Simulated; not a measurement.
# SnO: the cost of one run

Program: an electronic-structure code. Level of theory: DFT PBE+D3(BJ), scalar-relativistic, plane waves, PAW. These are calculated values, not measurements.

### Step 1. The structure to begin with

It takes space group P2/m (No. 10, monoclinic). Conventional cell: a = 3.936 Å, b = 3.377 Å, c = 22.828 Å, α = 90.00°, β = 90.00°, γ = 90.00°. Around Sn (site symmetry m) lie 3 O at 2.14 to 2.17 Å. O (site symmetry m) is surrounded by 3 Sn at 2.14 to 2.17 Å.

As a file:

```cif
data_structure
_symmetry_space_group_name_H-M 'P2/m'
_symmetry_Int_Tables_number 10
_cell_length_a 3.9360
_cell_length_b 3.3769
_cell_length_c 22.8281
_cell_angle_alpha 90.000
_cell_angle_beta 90.000
_cell_angle_gamma 90.000
_cell_volume 303.42
loop_
_atom_site_label
_atom_site_type_symbol
_atom_site_symmetry_multiplicity
_atom_site_Wyckoff_symbol
_atom_site_fract_x
_atom_site_fract_y
_atom_site_fract_z
_atom_site_occupancy
Sn1 Sn 2 m 0.00000 0.00000 0.90801 1
Sn2 Sn 2 n 0.50000 0.50000 0.79131 1
O1 O 2 n 0.30241 0.50000 0.87883 1
O2 O 2 m 0.80241 0.00000 0.82049 1
```

This is the geometry of the first run shown, built on a cell relaxed beforehand with the same method.

### Step 2. What is varied

Atoms count from 1 in the order of the input.

The upper layer of a bilayer is slid over the lower one; relaxed at each slide: nothing; the origin of the map has Sn6 above Sn1; the distance between the facing planes is held at 4.20 Å.

First coordinate, slide of the upper layer along the first cell vector, from Sn6 above Sn1: 6 values from 0.000 to 0.833, periodic. Second coordinate, slide of the upper layer along the second cell vector, from Sn6 above Sn1: 6 values from 0.000 to 0.833, periodic.

Nothing else is relaxed. Points are written as (first, second).

The two vectors of the plane (Å): (3.936, 0.000, 0.000); (0.000, 3.377, 0.000).

### Step 3. The run at (0/6, 0/6) of the map's two axes

The cell repeats along c, and a dipole correction in the vacuum removes the field between the copies.

File input.yaml:

```yaml
crystal:
  lattice:
    - [3.9360153037, 0.0, 0.0]
    - [0.0, 3.3769161502, 0.0]
    - [0.0, 0.0, 22.828120276]
  atoms:
    - { symbol: Sn, position: [0.1287945438, 0.25, 0.3138261079] }
    - { symbol: Sn, position: [0.6287945438, 0.75, 0.1971252975] }
    - { symbol: O, position: [0.4312054562, 0.75, 0.2846484767] }
    - { symbol: O, position: [-0.0687945438, 0.25, 0.2263029287] }
    - { symbol: Sn, position: [0.6287945438, 0.75, 0.6145105294] }
    - { symbol: Sn, position: [0.1287945438, 0.25, 0.4978097189] }
    - { symbol: O, position: [0.3263836314, 0.25, 0.5853328981] }
    - { symbol: O, position: [0.8263836314, 0.75, 0.5269873502] }
basis:
  ecutwfc: 420
kpoints:
  mp_grid: { grid: [7, 8, 1] }
hamiltonian:
  xc: pbe
  pseudopotentials: { kind: paw, paw: { folder: soft_1 } }
  dispersion: d3bj
scf:
  occupations: { method: gaussian, width: 0.05 }
output:
  forces: true
  eigenvalues: true
efield:
  axis: 3
  dipole_correction: true
  ramp_width: 0.04
```

The run is started by

```
dft run input.yaml --threads 2 --pin off --max-ram 6144MiB --backend cpu --events-out ev --progress --plain --runs-dir out
```

What time and memory should one allow on 2 threads of Intel Xeon Platinum 8259CL at 2.50GHz (Skylake/Cascade Lake), shared host?

About 16 s, with a peak of 0.64 GiB.
